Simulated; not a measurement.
# CaMg: how the settings move a relaxation

How sensitive is a relaxation of CaMg to its settings? A reference run comes first, then one run with altered input.

Computed with an electronic-structure code (reference: DFT, PBEsol, PAW with the program's default frozen-core files, scalar-relativistic; relaxation of cell and atoms, unless a step's input says otherwise).

### Step 1. Starting point

The structure is hexagonal, space group P-6m2 (No. 187). The conventional cell has a = 3.668 Å, b = 3.668 Å, c = 5.622 Å, α = 90.00°, β = 90.00°, γ = 120.00°. Ca (site symmetry -6m2) has 6 Mg at 3.52 Å and 6 Ca at 3.67 Å as nearest neighbours. Mg (site symmetry -6m2) is surrounded by 6 Ca at 3.52 Å and 6 Mg at 3.67 Å.

As a file:

```cif
data_structure
_symmetry_space_group_name_H-M 'P-6m2'
_symmetry_Int_Tables_number 187
_cell_length_a 3.6681
_cell_length_b 3.6681
_cell_length_c 5.6223
_cell_angle_alpha 90.000
_cell_angle_beta 90.000
_cell_angle_gamma 120.000
_cell_volume 65.51
loop_
_atom_site_label
_atom_site_type_symbol
_atom_site_symmetry_multiplicity
_atom_site_Wyckoff_symbol
_atom_site_fract_x
_atom_site_fract_y
_atom_site_fract_z
_atom_site_occupancy
Ca1 Ca 1 b 0.00000 0.00000 0.50000 1
Mg1 Mg 1 e 0.66667 0.33333 0.00000 1
```

### Step 2. The reference run

input.yaml reads:

```yaml
crystal:
  lattice:
    - [3.66811854379, 0.0, 0.0]
    - [-1.83405927189, 3.17668384301, 0.0]
    - [0.0, 0.0, 5.622298]
  atoms:
    - { symbol: Ca, position: [0.0, 0.0, 0.5] }
    - { symbol: Mg, position: [0.666666666667, 0.333333333333, 0.0] }
kpoints:
  mp_grid: { grid: [12, 12, 6] }
scf:
  occupations: { method: fermi_dirac, width: 0.08 }
hamiltonian:
  xc: pbesol
  pseudopotentials: { kind: paw }
relax:
  f_tol: 0.002
  max_steps: 80
  cell: {}
output:
  forces: true
  stress: true
```

Launch:

```
$ dft run input.yaml --threads 2 --pin off --max-ram 6144MiB --backend cpu --events-out ev --progress --plain --runs-dir out
```

The main lines of its log:

```text
[...]
Basis set: ecut = 420 eV, 1267 PW (Γ), exchange–correlation on 50×50×80 points (8 copies of the dense FFT grid, shifted against one another)
[...]
k-points: 76 of 864 (time reversal used)
[...]
SCF iter   1: F=—  HF=-3705.690694 eV  |F-HF|=—  |Δ(HF+E_count)|=         —  Δρ=2.19e-3  dr2=4.66e-3  ethr=1.77e-3  ⟨swp⟩=7.3  Hψ=7413  notcnv=0
preconditioner: auto → Kerker (q_TF=auto, 2.239 Å⁻¹)  [metal: Δε(μ)=0.040 eV  Ē_g=3.792 eV  σ=0.080 eV  W_gap=0.12  n_scr=10 (ndim 8)  ℏωp=9.2 eV  f_vac=0.000  D(μ)=1.42/eV (n_scr^D=8)]
SCF iter   2: F=—  HF=-3705.690355 eV  |F-HF|=—  |Δ(HF+E_count)|=   3.39e-4  Δρ=1.00e-3  dr2=6.36e-4  ethr=2.33e-5  ⟨swp⟩=1.3  Hψ=1702  notcnv=0
[...]
relax step   1: F+E_penalty+E_count = -3705.69013043 eV  Δ(F+E_penalty+E_count) = +0.000e0 eV  max|allowed force component| = 5.782e-18 eV/Å  Δτ_max = 0.0000 Å  P = -0.669 GPa  Ω = 65.514 Å³  (6 SCF iters, dr2 threshold 1.00e-7 eV, accepted)
[...]
Basis set: ecut = 420 eV, 1255 PW (Γ), exchange–correlation on 50×50×80 points (8 copies of the dense FFT grid, shifted against one another)
[...]
relax step   2: F+E_penalty+E_count = -3705.69403959 eV  Δ(F+E_penalty+E_count) = -3.909e-3 eV  max|allowed force component| = 1.850e-17 eV/Å  Δτ_max = 0.0000 Å  P = -0.279 GPa  Ω = 64.400 Å³  energy of the carried Pulay correction = +9.512e-6 eV  (5 SCF iters
[...]
Basis set: ecut = 420 eV, 1207 PW (Γ), exchange–correlation on 50×50×80 points (8 copies of the dense FFT grid, shifted against one another)
[...]
relax step   3: F+E_penalty+E_count = -3705.69481214 eV  Δ(F+E_penalty+E_count) = -7.726e-4 eV  max|allowed force component| = 5.493e-18 eV/Å  Δτ_max = 0.0000 Å  P = +0.014 GPa  Ω = 63.625 Å³  energy of the carried Pulay correction = +1.623e-5 eV  (4 SCF iters
[...]
SCF iter   4: F=—  HF=-3705.694797 eV  |F-HF|=—  |Δ(HF+E_count)|=   1.36e-9  Δρ=6.06e-7  dr2=1.22e-10  ethr=2.50e-11  ⟨swp⟩=2.0  Hψ=1240  notcnv=0
SCF iter   5: F=-3705.694797 eV  HF=-3705.694797 eV  |F-HF|=5.46e-12  |Δ(HF+E_count)|=  6.09e-11  Δρ=2.74e-7  dr2=1.02e-11  ethr=1.00e-12  ⟨swp⟩=4.2  Hψ=4982  notcnv=0
[...]
relax step   4: F+E_penalty+E_count = -3705.69479677 eV  Δ(F+E_penalty+E_count) = +1.537e-5 eV  max|allowed force component| = 1.041e-17 eV/Å  Δτ_max = 0.0000 Å  P = +0.014 GPa  Ω = 63.625 Å³  stress off target by 1.83e-2 GPa  SCF on the basis re-selected at t
[...]
SCF converged after 5 iterations
Free energy (F): -3705.694797 eV
[...]
E sigma→0 (E₀):  -3705.678972 eV
[...]
Fermi energy:    5.219102 eV
[...]
  P = ⅓ Tr σ = 0.0144 GPa (0.144 kbar)
--- Relaxed structure (3 steps of the walk, 3 accepted, 1 SCFs on fresh bases) ---
[...]
```

It took 11 s on 2 threads of Arm Neoverse V1, shared host; peak memory 0.38 GiB.

### Step 3. Variant: xc rpbe

input.yaml, as its differences from that of step 2:

```diff
@@ -13,3 +13,3 @@
 hamiltonian:
-  xc: pbesol
+  xc: rpbe
   pseudopotentials: { kind: paw }
```

Launch:

```
$ dft run input.yaml --threads 2 --pin off --max-ram 6144MiB --backend cpu --events-out ev --progress --plain --runs-dir out
```

Output:

```text
Engine: dft
Pseudopotentials: kind: paw
Pseudopotential: Ca, paw, valence charge 10, recommended cutoff 420 eV (normal), Ca.paw
Pseudopotential: Mg, paw, valence charge 10, recommended cutoff 420 eV (normal), Mg.paw
Functional definition: RPBE
  parameter kappa = 0.804
  parameter beta = 0.06672455060314922
  exchange = rpbe_x(kappa = kappa, mu = beta*pi^2/3)
  correlation = pbe_c(beta = beta)
Crystal: 2 atoms, lattice volume = 65.514 Å³
Basis set: ecut = 420 eV, 1267 PW (Γ), exchange–correlation on 50×50×80 points (8 copies of the dense FFT grid, shifted against one another)
Bands: 14, of which v1, the nominal top of the filled ones, is band 10 counted from 1 (9 counted from 0)
Symmetry: 12 space group operations
Space group: P-6m2 (ITA 187), of the structure as read, at distance tolerance 4.0e-5 Å
k-points: 76 of 864 (time reversal used)
Non-local potential: Ca, projectors of the file, l = 0: 3, l = 1: 2, l = 2: 2
Non-local potential: Mg, projectors of the file, l = 0: 3, l = 1: 2, l = 2: 1
PAW form: soft (Blöchl's): semilocal exchange-correlation on the pseudo side does not see the compensation charge
PAW frozen core: Ca, regenerated for the run's functional, and the local potential with it (the file was generated under x = pbe(κ = 0.804, μ = 0.2195149727645171), c = pbe(β = 0.06672455060314922))
PAW frozen core: Mg, regenerated for the run's functional, and the local potential with it (the file was generated under x = pbe(κ = 0.804, μ = 0.2195149727645171), c = pbe(β = 0.06672455060314922))
PAW one-centre angular grid: Ca, 110 points (default); XC on 64 Gauss nodes
PAW one-centre angular grid: Mg, 110 points (default); XC on 64 Gauss nodes
Initial density: superposition of atomic densities (neutral atoms: chi_scale 0, normalization atom), corrected by the library's trained network
Initial wavefunctions: pseudopotential atomic-orbital guess
Functional: x = rpbe, c = pbe(β = 0.06672455060314922)
SCF iter   1: F=—  HF=-3747.720360 eV  |F-HF|=—  |Δ(HF+E_count)|=         —  Δρ=2.45e-3  dr2=7.94e-3  ethr=1.77e-3  ⟨swp⟩=7.2  Hψ=7374  notcnv=0
preconditioner: auto → Kerker (q_TF=auto, 2.239 Å⁻¹)  [metal: Δε(μ)=0.046 eV  Ē_g=3.818 eV  σ=0.080 eV  W_gap=0.14  n_scr=10 (ndim 8)  ℏωp=9.2 eV  f_vac=0.000  D(μ)=1.43/eV (n_scr^D=8)]
SCF iter   2: F=—  HF=-3747.720574 eV  |F-HF|=—  |Δ(HF+E_count)|=   2.13e-4  Δρ=1.14e-3  dr2=1.54e-3  ethr=3.97e-5  ⟨swp⟩=2.0  Hψ=1902  notcnv=0
SCF iter   3: F=—  HF=-3747.720740 eV  |F-HF|=—  |Δ(HF+E_count)|=   1.66e-4  Δρ=5.39e-4  dr2=4.62e-4  ethr=7.68e-6  ⟨swp⟩=1.1  Hψ=1074  notcnv=0
SCF iter   4: F=—  HF=-3747.720733 eV  |F-HF|=—  |Δ(HF+E_count)|=   6.70e-6  Δρ=9.55e-5  dr2=4.61e-6  ethr=2.31e-6  ⟨swp⟩=2.0  Hψ=1219  notcnv=0
SCF iter   5: F=—  HF=-3747.720719 eV  |F-HF|=—  |Δ(HF+E_count)|=   1.40e-5  Δρ=2.54e-5  dr2=5.56e-7  ethr=2.31e-8  ⟨swp⟩=2.5  Hψ=1579  notcnv=0
SCF iter   6: F=—  HF=-3747.720719 eV  |F-HF|=—  |Δ(HF+E_count)|=   2.77e-8  Δρ=7.98e-6  dr2=1.26e-7  ethr=5.00e-10  ⟨swp⟩=4.5  Hψ=3612  notcnv=0
SCF iter   7: F=-3747.720719 eV  HF=-3747.720719 eV  |F-HF|=2.21e-9  |Δ(HF+E_count)|=   2.08e-8  Δρ=1.79e-6  dr2=4.72e-9  ethr=5.00e-10  ⟨swp⟩=4.0  Hψ=3235  notcnv=0
SCF 1 converged in 7 iterations: F = -3747.720719 eV  dr2 = 4.72e-9
relax step   1: F+E_penalty+E_count = -3747.72071918 eV  Δ(F+E_penalty+E_count) = +0.000e0 eV  max|allowed force component| = 1.156e-17 eV/Å  Δτ_max = 0.0000 Å  P = +1.045 GPa  Ω = 65.514 Å³  (7 SCF iters, dr2 threshold 1.00e-7 eV, accepted)
Crystal: 2 atoms, lattice volume = 67.269 Å³
Basis set: ecut = 420 eV, 1303 PW (Γ), exchange–correlation on 50×50×80 points (8 copies of the dense FFT grid, shifted against one another)
Initial density: handed on by an earlier stage of this run
Initial wavefunctions: those handed on with the density
iter 1 solved again at ethr=9.85e-6 eV; its pass at ethr=3.10e-3 eV (dr2=1.97e-3 eV) is discarded
SCF iter   1: F=—  HF=-3747.730026 eV  |F-HF|=—  |Δ(HF+E_count)|=         —  Δρ=7.11e-4  dr2=1.98e-3  ethr=9.85e-6  ⟨swp⟩=1.0  Hψ=7082  notcnv=0
preconditioner: auto → Kerker (q_TF=auto, 2.229 Å⁻¹)  [metal: Δε(μ)=0.025 eV  Ē_g=3.774 eV  σ=0.080 eV  W_gap=0.08  n_scr=10 (ndim 8)  ℏωp=9.1 eV  f_vac=0.000  D(μ)=1.47/eV (n_scr^D=8)]
SCF iter   2: F=—  HF=-3747.729739 eV  |F-HF|=—  |Δ(HF+E_count)|=   2.87e-4  Δρ=4.57e-4  dr2=8.09e-4  ethr=9.85e-6  ⟨swp⟩=1.2  Hψ=1079  notcnv=0
SCF iter   3: F=—  HF=-3747.729542 eV  |F-HF|=—  |Δ(HF+E_count)|=   1.97e-4  Δρ=8.53e-5  dr2=1.06e-5  ethr=4.05e-6  ⟨swp⟩=2.0  Hψ=1229  notcnv=0
SCF iter   4: F=—  HF=-3747.729526 eV  |F-HF|=—  |Δ(HF+E_count)|=   1.60e-5  Δρ=3.33e-5  dr2=1.15e-6  ethr=5.28e-8  ⟨swp⟩=2.1  Hψ=1461  notcnv=0
SCF iter   5: F=-3747.729526 eV  HF=-3747.729526 eV  |F-HF|=5.18e-8  |Δ(HF+E_count)|=   1.48e-8  Δρ=1.08e-5  dr2=9.67e-8  ethr=1.00e-9  ⟨swp⟩=4.8  Hψ=3501  notcnv=0
SCF 2 converged in 5 iterations: F = -3747.729526 eV  dr2 = 9.67e-8
relax step   2: F+E_penalty+E_count = -3747.72952569 eV  Δ(F+E_penalty+E_count) = -8.807e-3 eV  max|allowed force component| = 1.821e-17 eV/Å  Δτ_max = 0.0000 Å  P = +0.453 GPa  Ω = 67.269 Å³  energy of the carried Pulay correction = -7.084e-5 eV  (5 SCF iters, dr2 threshold 2.00e-7 eV, accepted)
Crystal: 2 atoms, lattice volume = 68.816 Å³
Basis set: ecut = 420 eV, 1375 PW (Γ), exchange–correlation on 50×50×80 points (8 copies of the dense FFT grid, shifted against one another)
iter 1 solved again at ethr=7.64e-6 eV; its pass at ethr=3.10e-3 eV (dr2=1.53e-3 eV) is discarded
SCF iter   1: F=—  HF=-3747.733002 eV  |F-HF|=—  |Δ(HF+E_count)|=         —  Δρ=6.35e-4  dr2=1.55e-3  ethr=7.64e-6  ⟨swp⟩=1.9  Hψ=7291  notcnv=0
preconditioner: auto → none  [metal: Δε(μ)=0.026 eV  Ē_g=3.722 eV  σ=0.080 eV  W_gap=0.08  n_scr=8 (ndim 8)  ℏωp=9.0 eV  f_vac=0.000  D(μ)=1.52/eV (n_scr^D=8)]
SCF iter   2: F=—  HF=-3747.732798 eV  |F-HF|=—  |Δ(HF+E_count)|=   2.03e-4  Δρ=4.81e-4  dr2=7.37e-4  ethr=7.64e-6  ⟨swp⟩=2.0  Hψ=1278  notcnv=0
SCF iter   3: F=—  HF=-3747.732632 eV  |F-HF|=—  |Δ(HF+E_count)|=   1.66e-4  Δρ=1.53e-4  dr2=1.51e-5  ethr=3.69e-6  ⟨swp⟩=2.0  Hψ=1224  notcnv=0
SCF iter   4: F=—  HF=-3747.732626 eV  |F-HF|=—  |Δ(HF+E_count)|=   6.59e-6  Δρ=1.47e-5  dr2=1.10e-7  ethr=1.00e-9  ⟨swp⟩=4.0  Hψ=4624  notcnv=0
SCF iter   5: F=-3747.732626 eV  HF=-3747.732626 eV  |F-HF|=5.07e-9  |Δ(HF+E_count)|=   2.82e-8  Δρ=3.00e-6  dr2=5.65e-9  ethr=5.52e-10  ⟨swp⟩=2.0  Hψ=3960  notcnv=0
SCF 3 converged in 5 iterations: F = -3747.732626 eV  dr2 = 5.65e-9
relax step   3: F+E_penalty+E_count = -3747.73262567 eV  Δ(F+E_penalty+E_count) = -3.100e-3 eV  max|allowed force component| = 1.995e-17 eV/Å  Δτ_max = 0.0000 Å  P = +0.005 GPa  Ω = 68.816 Å³  energy of the carried Pulay correction = -1.316e-4 eV  (5 SCF iters, dr2 threshold 2.00e-7 eV, accepted)
Crystal: 2 atoms, lattice volume = 68.969 Å³
iter 1 solved again at ethr=1.87e-7 eV; its pass at ethr=3.10e-3 eV (dr2=3.73e-5 eV) is discarded
SCF iter   1: F=—  HF=-3747.732829 eV  |F-HF|=—  |Δ(HF+E_count)|=         —  Δρ=1.06e-4  dr2=2.71e-5  ethr=1.87e-7  ⟨swp⟩=3.2  Hψ=7527  notcnv=0
preconditioner: auto → none  [metal: Δε(μ)=0.028 eV  Ē_g=3.705 eV  σ=0.080 eV  W_gap=0.09  n_scr=8 (ndim 8)  ℏωp=8.9 eV  f_vac=0.000  D(μ)=1.53/eV (n_scr^D=8)]
SCF iter   2: F=—  HF=-3747.732814 eV  |F-HF|=—  |Δ(HF+E_count)|=   1.48e-5  Δρ=6.99e-5  dr2=1.20e-5  ethr=1.35e-7  ⟨swp⟩=2.0  Hψ=1270  notcnv=0
SCF iter   3: F=—  HF=-3747.732812 eV  |F-HF|=—  |Δ(HF+E_count)|=   2.20e-6  Δρ=3.44e-5  dr2=8.24e-7  ethr=5.99e-8  ⟨swp⟩=2.0  Hψ=1229  notcnv=0
SCF iter   4: F=-3747.732812 eV  HF=-3747.732812 eV  |F-HF|=3.87e-9  |Δ(HF+E_count)|=   4.53e-7  Δρ=3.87e-6  dr2=7.90e-9  ethr=2.22e-10  ⟨swp⟩=3.7  Hψ=4333  notcnv=0
SCF 4 converged in 4 iterations: F = -3747.732812 eV  dr2 = 7.90e-9
relax step   4: F+E_penalty+E_count = -3747.73281217 eV  Δ(F+E_penalty+E_count) = -1.865e-4 eV  max|allowed force component| = 9.830e-18 eV/Å  Δτ_max = 0.0000 Å  P = -0.025 GPa  Ω = 68.969 Å³  energy of the carried Pulay correction = -1.375e-4 eV  (4 SCF iters, dr2 threshold 4.45e-8 eV, accepted)
Crystal: 2 atoms, lattice volume = 68.927 Å³
iter 1 solved again at ethr=4.63e-8 eV; its pass at ethr=3.10e-3 eV (dr2=9.27e-6 eV) is discarded
SCF iter   1: F=—  HF=-3747.732878 eV  |F-HF|=—  |Δ(HF+E_count)|=         —  Δρ=5.72e-5  dr2=2.55e-6  ethr=4.63e-8  ⟨swp⟩=3.1  Hψ=7390  notcnv=0
preconditioner: auto → none  [metal: Δε(μ)=0.020 eV  Ē_g=3.705 eV  σ=0.080 eV  W_gap=0.06  n_scr=8 (ndim 8)  ℏωp=8.9 eV  f_vac=0.000  D(μ)=1.54/eV (n_scr^D=8)]
SCF iter   2: F=—  HF=-3747.732865 eV  |F-HF|=—  |Δ(HF+E_count)|=   1.31e-5  Δρ=2.96e-5  dr2=6.12e-7  ethr=1.28e-8  ⟨swp⟩=1.2  Hψ=1125  notcnv=0
SCF iter   3: F=—  HF=-3747.732865 eV  |F-HF|=—  |Δ(HF+E_count)|=   2.77e-7  Δρ=7.57e-6  dr2=1.50e-7  ethr=3.06e-9  ⟨swp⟩=2.2  Hψ=1334  notcnv=0
SCF iter   4: F=-3747.732865 eV  HF=-3747.732865 eV  |F-HF|=1.05e-9  |Δ(HF+E_count)|=   3.69e-8  Δρ=1.81e-6  dr2=3.71e-9  ethr=9.70e-11  ⟨swp⟩=3.5  Hψ=3944  notcnv=0
SCF 5 converged in 4 iterations: F = -3747.732865 eV  dr2 = 3.71e-9
relax step   5: F+E_penalty+E_count = -3747.73286503 eV  Δ(F+E_penalty+E_count) = -5.286e-5 eV  max|allowed force component| = 2.082e-17 eV/Å  Δτ_max = 0.0000 Å  P = -0.002 GPa  Ω = 68.927 Å³  energy of the carried Pulay correction = -1.358e-4 eV  (4 SCF iters, dr2 threshold 1.94e-8 eV, accepted)
Basis set: ecut = 420 eV, 1375 PW (Γ), exchange–correlation on 54×54×80 points (8 copies of the dense FFT grid, shifted against one another)
Initial wavefunctions: pseudopotential atomic-orbital guess (no wavefunctions were taken with the density)
iter 1 solved again at ethr=3.27e-6 eV; its pass at ethr=3.10e-3 eV (dr2=6.54e-4 eV) is discarded
SCF iter   1: F=—  HF=-3747.733001 eV  |F-HF|=—  |Δ(HF+E_count)|=         —  Δρ=6.46e-5  dr2=2.25e-7  ethr=3.27e-6  ⟨swp⟩=2.0  Hψ=9595  notcnv=0
eigensolver tolerance schedule: the retry pair's looser diagonalisation over-reported the residual by 2903.10 of it (diagonalisation noise at an unbounded share of the residual, at the tolerance the schedule requests for it); recorded, not acted on — ethr = c·dr2/N_el stays at c = 1.0e-1
preconditioner: auto → none  [metal: Δε(μ)=0.019 eV  Ē_g=3.705 eV  σ=0.080 eV  W_gap=0.06  n_scr=8 (ndim 8)  ℏωp=8.9 eV  f_vac=0.000  D(μ)=1.54/eV (n_scr^D=8)]
SCF iter   2: F=—  HF=-3747.732998 eV  |F-HF|=—  |Δ(HF+E_count)|=   2.64e-6  Δρ=3.18e-5  dr2=5.21e-8  ethr=1.13e-9  ⟨swp⟩=2.3  Hψ=1940  notcnv=0
SCF iter   3: F=—  HF=-3747.733001 eV  |F-HF|=—  |Δ(HF+E_count)|=   3.27e-6  Δρ=5.00e-6  dr2=3.46e-8  ethr=2.61e-10  ⟨swp⟩=2.0  Hψ=1574  notcnv=0
SCF iter   4: F=—  HF=-3747.733001 eV  |F-HF|=—  |Δ(HF+E_count)|=   4.86e-8  Δρ=1.48e-6  dr2=4.16e-10  ethr=1.73e-10  ⟨swp⟩=2.0  Hψ=1240  notcnv=0
SCF iter   5: F=—  HF=-3747.733001 eV  |F-HF|=—  |Δ(HF+E_count)|=   6.55e-9  Δρ=3.65e-7  dr2=2.63e-11  ethr=2.08e-12  ⟨swp⟩=2.9  Hψ=1817  notcnv=0
SCF iter   6: F=-3747.733001 eV  HF=-3747.733001 eV  |F-HF|=1.36e-12  |Δ(HF+E_count)|=  2.91e-10  Δρ=3.27e-8  dr2=2.87e-13  ethr=1.00e-12  ⟨swp⟩=5.3  Hψ=4119  notcnv=0
SCF 6 converged in 6 iterations: F = -3747.733001 eV  dr2 = 2.87e-13
relax step   6: F+E_penalty+E_count = -3747.73300141 eV  Δ(F+E_penalty+E_count) = -1.364e-4 eV  max|allowed force component| = 1.966e-17 eV/Å  Δτ_max = 0.0000 Å  P = -0.002 GPa  Ω = 68.927 Å³  stress off target by 1.14e-2 GPa  SCF on the basis re-selected at this cell (its energy is not comparable with the rows above)  (6 SCF iters)
basis re-selected at this cell: Δ(F+E_penalty+E_count) = -1.364e-4 eV, ΔP = +0.000 GPa vs the last step (what re-selecting the basis moved, of the pressure what is left beyond the Pulay correction that the steps carried, after the strain that the cell walked since its last selection, with what the two solves' SCF thresholds leave and, on support functions, any second-order correction that the steps lacked; it is no measure of the basis error at this ecutwfc). The dense FFT grid was sized anew with the basis: this SCF ran on 27×27×40 points, the steps before it on 25×25×40, so part of this shift can come from that change (see relax.cell in the input reference). This SCF's stress stands 1.14e-2 GPa from its target on what of the cell is left free (relax.cell.stress_tol is 5.00e-2 GPa) and its largest allowed force component is 1.97e-17 eV/Å (relax.f_tol is 2.00e-3 eV/Å): within both
SCF converged after 6 iterations
Free energy (F): -3747.733001 eV
Harris-Foulkes:  -3747.733001 eV  (|F-HF|=1.36e-12)
Internal energy: -3747.699275 eV  (E = F + TS)
E sigma→0 (E₀):  -3747.716138 eV
Entropy (-TS):   -0.033727 eV (-16.863 meV/atom)
Fermi energy:    4.803284 eV
--- Per-component energies (eV) ---
  E_band       = -542.788347
  E_kinetic    = 350.012024
  E_local      = -2561.479051  (includes V_loc(G=0)·N_el)
  E_nonlocal   = 158.523063
  E_hartree    = 904.018654
  E_xc         = -164.502244
  E_vxc        = -205.495159  (∫ρ·V_xc dr)
  E_paw        = -1157.520526  (= ΣΔE_a)
  E_vpaw       = -92.386513  (= ΣTr[D̂ρ^β])
  E_aug_tail   = -0.000011  (compensation charges beyond the density's cutoff)
  E_ewald      = -1276.674401
  E_core_change = -0.076784  (= ΣΔE_core)
  E_smearing   = -0.033727  (= −TS)
  E_closure    = -0.000000  (closes the sum)
  Σ components = -3747.733001   (vs F -3747.733001, Δ=0.00e0)
--- Forces (eV/Å), atoms counted from 1 ---
  atom   1  Ca     0.00000000    -0.00000000    -0.00000000
  atom   2  Mg    -0.00000000     0.00000000    -0.00000000
  max |Σ_I F_I| component: 3.47e-17 eV/Å
--- Stress (GPa, compression-positive) ---
        0.003219      -0.000000       0.000000
       -0.000000       0.003219      -0.000000
        0.000000      -0.000000      -0.011398
  P = ⅓ Tr σ = -0.0017 GPa (-0.017 kbar)
--- Relaxed structure (5 steps of the walk, 5 accepted, 1 SCFs on fresh bases) ---
  F+E_penalty+E_count = -3747.73300141 eV   max|allowed force component| = 1.966e-17 eV/Å   (the final SCF, on the basis selected at the relaxed cell)
  cell:  # Å, volume = 68.9265 Å³
    - [3.7616352239290305, -2.9603907685097936e-12, 1.759872366284726e-18]
    - [-1.8808176119619515, 3.257671663694386, -8.799361831411666e-19]
    - [2.697439236792563e-18, -5.4168240286172954e-33, 5.624738817352037]
  atoms:
    - { symbol: Ca, position: [-1.2037062152420224e-33, 3.7007434154163476e-17, 0.5000000000000001] }
    - { symbol: Mg, position: [0.6666666666666667, 0.3333333333333334, 9.62964972193618e-35] }
```

Run time: 16 s. Hardware: 2 threads of Arm Neoverse V1, shared host; peak memory 0.39 GiB.

A change of functional puts the total energy on another scale; the final volume goes from 63.63 to 68.93 Å³. Cost: 31 SCF cycles against 20, 16 s against 11 s.

### Step 4. Comparison

```csv
run,ending,energy change,pressure (GPa),gap (eV),force (eV/Å),cycles,time
reference,converged,-,0.0,0.00,0.00,20,11 s
1: xc rpbe,converged,not comparable,0.0,0.00,0.00,31,16 s
```

What this shows: Total energies don't compare across a change of functional; the final volume goes from 63.63 to 68.93 Å³. Cost: 31 SCF cycles against 20, 16 s against 11 s.
